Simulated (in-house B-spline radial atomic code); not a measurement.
# Zn³⁺: density, ELF and screening along the radius

Aim: the shell structure of Zn³⁺ in the radial density, the electron localisation function and the screened nuclear charge, under several settings.

Method: several methods, spin-polarised, as named in each step; spherical all-electron atom at the radial basis limit. Code: in-house B-spline radial atomic code version 1.

### Step 1. The system

- element: zinc (Z = 30)
- charge: +3
- electrons: 27
- configuration: [Ar] 3d9
- nucleus: point (non-relativistic runs) or finite (X2C runs)

The outer shells:

[Ar] 3d9
```
[Ar] core
3d [↑↓][↑↓][↑↓][↑↓][↑ ]
```

Where spins are not typed, each open shell is filled with up spins first.

### Step 2. LDA (VWN5), non-rel.

Settings, as recorded:

```ini
Z = 30
electrons = 27.0
configuration = [Ar] 3d9
hamiltonian = nr
method = lda,vwn
spin_polarised = True
```

Launch:

```
python run_scf.py task.json out
```

The settings of every run stand in task.json; they run in order.

Main fields of the result record, rounded:

```text
{
  "status": "converged",
  "scf [iteration, energy, orbital gradient]": [
    [1, -1763.39077981, 0.457],
    [2, -1763.51219103, 0.765],
    [3, -1773.94175531, 0.0578],
    [4, -1774.01826648, 0.0271],
    [5, -1774.02599873, 0.0117],
    [6, -1774.02741145, 0.00658],
    [7, -1774.02860007, 0.000365],
    [8, -1774.02860237, 2.2e-05],
    [9, -1774.02860238, 2.54e-07]
  ],
  "energy [hartree]": {"total": -1774.02860238, "kinetic": 1772.23207529, "nuclear": -4209.95093648, "coulomb": 730.695483147, "xc": -67.0052243368},
  "orbitals [hartree, bohr; first row names the columns]": [
    ["name", "occ", "eps", "<r>", "<r^2>", "<1/r>", "r_max", "density_at_nucleus", "spin_orbit_zeta"],
    ["1s up", 1.0, -346.53317, 0.051181, 0.0035095, 29.465, 0.033761, 8289.2, "-"],
    ["1s down", 1.0, -346.53277, 0.05118, 0.0035095, 29.465, 0.033761, 8289.2, "-"],
    ["2s up", 1.0, -43.10943, 0.23025, 0.062464, 6.4217, 0.19289, 782.61, "-"],
    ["2s down", 1.0, -43.082305, 0.23017, 0.062423, 6.424, 0.19285, 783.18, "-"],
    ["2p up", 3.0, -38.223162, 0.19993, 0.048957, 6.3952, 0.15349, "-", 0.56281],
    ["2p down", 3.0, -38.202624, 0.19985, 0.048916, 6.3973, 0.15346, "-", 0.56322],
    ["3s up", 1.0, -6.1289907, 0.68884, 0.54771, 2.0575, 0.5964, 117.1, "-"],
    ["3s down", 1.0, -6.084728, 0.68961, 0.54901, 2.0548, 0.59666, 116.74, "-"],
    ["3p up", 3.0, -4.5719757, 0.71097, 0.59554, 1.9359, 0.59411, "-", 0.07335],
    ["3p down", 3.0, -4.5285015, 0.71218, 0.59777, 1.9325, 0.5945, "-", 0.073048],
    ["3d up", 5.0, -1.9094006, 0.81349, 0.84373, 1.6105, 0.55448, "-", 0.0057658],
    ["3d down", 4.0, -1.868043, 0.81955, 0.85821, 1.6023, 0.55591, "-", 0.0057088]
  ],
  "sum_r [bohr^k]": {"-1": 140.3317, "1": 14.75572, "2": 12.75369},
  "density_at_nucleus [bohr^-3]": 18378.01,
  "spin_density_at_nucleus [bohr^-3]": -0.24038,
  "mass_velocity [hartree]": -61.99957,
  "darwin [hartree]": 46.11799,
  "radius_at_0.001 [bohr]": 2.601,
  "radius_enclosing_fraction [bohr]": {"0.5": 0.4848, "0.9": 1.091, "0.99": 1.851},
  "slater [hartree]": {
    "F0(3p up,3p up)": 1.2715,
    "F2(3p up,3p up)": 0.63466,
    "F0(3p up,3p down)": 1.2704,
    "F2(3p up,3p down)": 0.63408,
    "F0(3p up,3d up)": 1.197,
    "F2(3p up,3d up)": 0.56563,
    "G1(3p up,3d up)": 0.69594,
    "G3(3p up,3d up)": 0.42371,
    "F0(3p up,3d down)": 1.1928,
    "F2(3p up,3d down)": 0.56295,
    "F0(3p down,3p down)": 1.2694,
    "F2(3p down,3p down)": 0.6335,
    "F0(3p down,3d up)": 1.1961,
    "F2(3p down,3d up)": 0.56519,
    "F0(3p down,3d down)": 1.1919,
    "F2(3p down,3d down)": 0.56252,
    "G1(3p down,3d down)": 0.69254,
    "G3(3p down,3d down)": 0.42125,
    "F0(3d up,3d up)": 1.1381,
    "F2(3d up,3d up)": 0.52774,
    "F4(3d up,3d up)": 0.3285,
    "F0(3d up,3d down)": 1.1343,
    "F2(3d up,3d down)": 0.52542,
    "F4(3d up,3d down)": 0.32694,
    "F0(3d down,3d down)": 1.1305,
    "F2(3d down,3d down)": 0.52313,
    "F4(3d down,3d down)": 0.32541
  }
}
```

Wall time 0.33 s (1 thread, shared host).

radius_at_0.001 is where the density falls to 0.001 electrons per bohr³.

The record's radial tables, every 2nd point:

```csv
r (bohr),4πr²n (1/bohr),ELF,screened charge r·V (e),reduced gradient s,4πr²(n↑−n↓)
0.00565,5.254,0.9995,29.21,0.4106,-0.00007
0.00806,9.256,0.9993,28.89,0.4302,-0.0001205
0.0115,15.34,0.9988,28.43,0.4593,-0.0001990
0.0164,23.32,0.9974,27.80,0.5031,-0.0003003
0.0235,31.52,0.9917,26.96,0.5699,-0.0003998
0.0335,36.08,0.9608,25.89,0.6638,-0.0004269
0.0478,34.26,0.7654,24.53,0.7582,-0.0001482
0.0682,29.57,0.3481,22.84,0.6759,0.001845
0.0974,31.58,0.3612,20.73,0.3526,0.01328
0.139,40.21,0.7143,18.21,0.3261,0.06383
0.199,38.35,0.7848,15.42,0.5367,0.2291
0.284,23.89,0.3574,12.59,0.6898,0.5899
0.405,20.20,0.3124,9.609,0.2593,1.057
0.578,24.35,0.7342,6.646,0.3207,1.240
0.825,17.09,0.7366,4.452,0.6117,0.9090
1.18,6.283,0.4262,3.389,1.080,0.4106
1.68,1.358,0.09148,3.066,2.021,0.1062
2.40,0.1564,0.008114,3.006,4.815,0.01157
```

### Step 3. PBE, non-rel.

Settings, as recorded:

```ini
Z = 30
electrons = 27.0
configuration = [Ar] 3d9
hamiltonian = nr
method = pbe,pbe
spin_polarised = True
```

Results of the run:

```text
{
  "status": "converged",
  "iterations": 10,
  "energy [hartree]": {"total": -1776.67363084, "kinetic": 1775.49808702, "nuclear": -4213.47448143, "coulomb": 731.003820203, "xc": -69.7010566255},
  "orbitals [hartree, bohr; first row names the columns]": [
    ["name", "occ", "eps", "<r>"],
    ["1s up", 1.0, -347.19289, 0.051107],
    ["1s down", 1.0, -347.19291, 0.051107],
    ["2s up", 1.0, -43.181274, 0.22982],
    ["2s down", 1.0, -43.155525, 0.22973],
    ["2p up", 3.0, -38.240702, 0.19974],
    ["2p down", 3.0, -38.221783, 0.19966],
    ["3s up", 1.0, -6.1489281, 0.68744],
    ["3s down", 1.0, -6.1033343, 0.68815],
    ["3p up", 3.0, -4.5749943, 0.71016],
    ["3p down", 3.0, -4.5299256, 0.71133],
    ["3d up", 5.0, -1.8971307, 0.8138],
    ["3d down", 4.0, -1.8538832, 0.82002]
  ],
  "sum_r [bohr^k]": {"-1": 140.4491, "1": 14.74909, "2": 12.74499}
}
```

It took 0.14 s on 1 thread, shared host.

The record's radial tables, every 4th point:

```csv
r (bohr),4πr²n (1/bohr),ELF,screened charge r·V (e),reduced gradient s,4πr²(n↑−n↓)
0.00565,5.274,0.9995,29.21,0.4106,-0.00007
0.0115,15.40,0.9988,28.43,0.4594,-0.0002157
0.0235,31.60,0.9917,26.96,0.5703,-0.0004336
0.0478,34.26,0.7648,24.53,0.7595,-0.0002079
0.0975,31.60,0.3619,20.72,0.3505,0.01295
0.199,38.38,0.7857,15.42,0.5379,0.2273
0.405,20.13,0.3113,9.608,0.2555,1.054
0.825,17.13,0.7366,4.447,0.6133,0.9133
1.68,1.346,0.09003,3.067,2.021,0.1048
```

### Step 4. Hartree-Fock, non-rel.

Settings, as recorded:

```ini
Z = 30
electrons = 27.0
configuration = [Ar] 3d9
hamiltonian = nr
method = hf
spin_polarised = True
```

Results of the run:

```text
{
  "status": "converged",
  "iterations": 11,
  "energy [hartree]": {"total": -1775.58224214, "kinetic": 1775.58224349, "nuclear": -4214.62722623, "coulomb": 731.616225784, "exact_exchange": -68.1534851789},
  "orbitals [hartree, bohr; first row names the columns]": [
    ["name", "occ", "eps", "<r>"],
    ["1s up", 1.0, -354.87621, 0.051086],
    ["1s down", 1.0, -354.876, 0.051085],
    ["2s up", 1.0, -45.966016, 0.22887],
    ["2s down", 1.0, -45.917708, 0.2287],
    ["2p up", 3.0, -40.529452, 0.19962],
    ["2p down", 3.0, -40.483118, 0.19939],
    ["3s up", 1.0, -7.2271722, 0.68607],
    ["3s down", 1.0, -7.1137734, 0.68724],
    ["3p up", 3.0, -5.432881, 0.70969],
    ["3p down", 3.0, -5.2952959, 0.71206],
    ["3d up", 5.0, -2.3555671, 0.80245],
    ["3d down", 4.0, -2.2856369, 0.81155]
  ],
  "sum_r [bohr^k]": {"-1": 140.4876, "1": 14.65378, "2": 12.45369}
}
```

Wall time 0.23 s (1 thread, shared host).

Fields along the radius, from the same record (one point in 4):

```csv
r (bohr),4πr²n (1/bohr),ELF,screened charge r·V (e),reduced gradient s,4πr²(n↑−n↓)
0.00563,5.241,0.9996,29.21,0.4099,-0.00009
0.0115,15.40,0.9988,28.43,0.4588,-0.0002604
0.0234,31.54,0.9920,26.97,0.5689,-0.0005143
0.0476,34.32,0.7703,24.54,0.7602,-0.0002719
0.0969,31.42,0.3554,20.76,0.3531,0.01233
0.197,38.74,0.7925,15.49,0.5314,0.2194
0.402,19.93,0.2980,9.653,0.2566,1.075
0.818,17.66,0.7419,4.441,0.6015,0.9561
1.67,1.299,0.08684,3.057,2.130,0.08721
```

### Step 5. RPBE, non-rel.

Settings, as recorded:

```ini
Z = 30
electrons = 27.0
configuration = [Ar] 3d9
hamiltonian = nr
method = rpbe,pbe
spin_polarised = True
```

Results of the run:

```text
{
  "status": "converged",
  "iterations": 10,
  "energy [hartree]": {"total": -1776.89603525, "kinetic": 1775.72036403, "nuclear": -4213.74790796, "coulomb": 731.062825848, "xc": -69.9313171669},
  "orbitals [hartree, bohr; first row names the columns]": [
    ["name", "occ", "eps", "<r>"],
    ["1s up", 1.0, -347.22715, 0.0511],
    ["1s down", 1.0, -347.22723, 0.051099],
    ["2s up", 1.0, -43.185091, 0.22976],
    ["2s down", 1.0, -43.15943, 0.22967],
    ["2p up", 3.0, -38.233997, 0.19974],
    ["2p down", 3.0, -38.215354, 0.19965],
    ["3s up", 1.0, -6.1505003, 0.68727],
    ["3s down", 1.0, -6.1049835, 0.68797],
    ["3p up", 3.0, -4.5735996, 0.71005],
    ["3p down", 3.0, -4.5283948, 0.7112],
    ["3d up", 5.0, -1.8932819, 0.81355],
    ["3d down", 4.0, -1.8495249, 0.81997]
  ],
  "sum_r [bohr^k]": {"-1": 140.4583, "1": 14.7464, "2": 12.74143}
}
```

Run time: 0.14 s. Hardware: 1 thread, shared host.

The record's radial tables, every 4th point:

```csv
r (bohr),4πr²n (1/bohr),ELF,screened charge r·V (e),reduced gradient s,4πr²(n↑−n↓)
0.00565,5.276,0.9995,29.21,0.4105,-0.00008
0.0115,15.40,0.9988,28.43,0.4594,-0.0002336
0.0235,31.61,0.9917,26.96,0.5703,-0.0004675
0.0478,34.26,0.7648,24.53,0.7598,-0.0002369
0.0975,31.59,0.3618,20.72,0.3502,0.01283
0.199,38.39,0.7859,15.42,0.5380,0.2270
0.405,20.12,0.3111,9.607,0.2550,1.056
0.825,17.15,0.7368,4.444,0.6131,0.9142
1.68,1.335,0.08900,3.067,2.028,0.1035
```

### Step 6. Results

| run | total energy (hartree) | highest level (eV) | radius holding 50 / 90 / 99 % (bohr) | radius at n = 0.001 (bohr) | ELF minima on the full grid (bohr) |
| --- | --- | --- | --- | --- | --- |
| LDA (VWN5), non-rel. | -1774.0286 | -50.832 | 0.485 / 1.09 / 1.85 | 2.60 | 0.082, 0.34 |
| PBE, non-rel. | -1776.6736 | -50.447 | 0.485 / 1.09 / 1.85 | 2.61 | 0.082, 0.34 |
| Hartree-Fock, non-rel. | -1775.5822 | -62.195 | 0.486 / 1.08 / 1.80 | 2.54 | 0.081, 0.34 |
| RPBE, non-rel. | -1776.8960 | -50.328 | 0.485 / 1.09 / 1.85 | 2.61 | 0.082, 0.34 |

**Reading.** In the first run ELF has 2 minima on the grid, which mark the borders between shells. On the record's full grid the screened charge (r times the electrostatic potential) falls from 29.9 near the nucleus to 3.00 at 2.9 bohr; far out it tends to the net charge, 3. The radius that holds 99 % of the electrons runs from 1.80 bohr (Hartree-Fock, non-rel.) to 1.85 bohr (RPBE, non-rel.). The grid is coarse (about 19 % a step), so the places of minima are rough.

Members of this set that are not shown: 7 used exact exchange with fractional occupations of an open shell, which is unsound here.
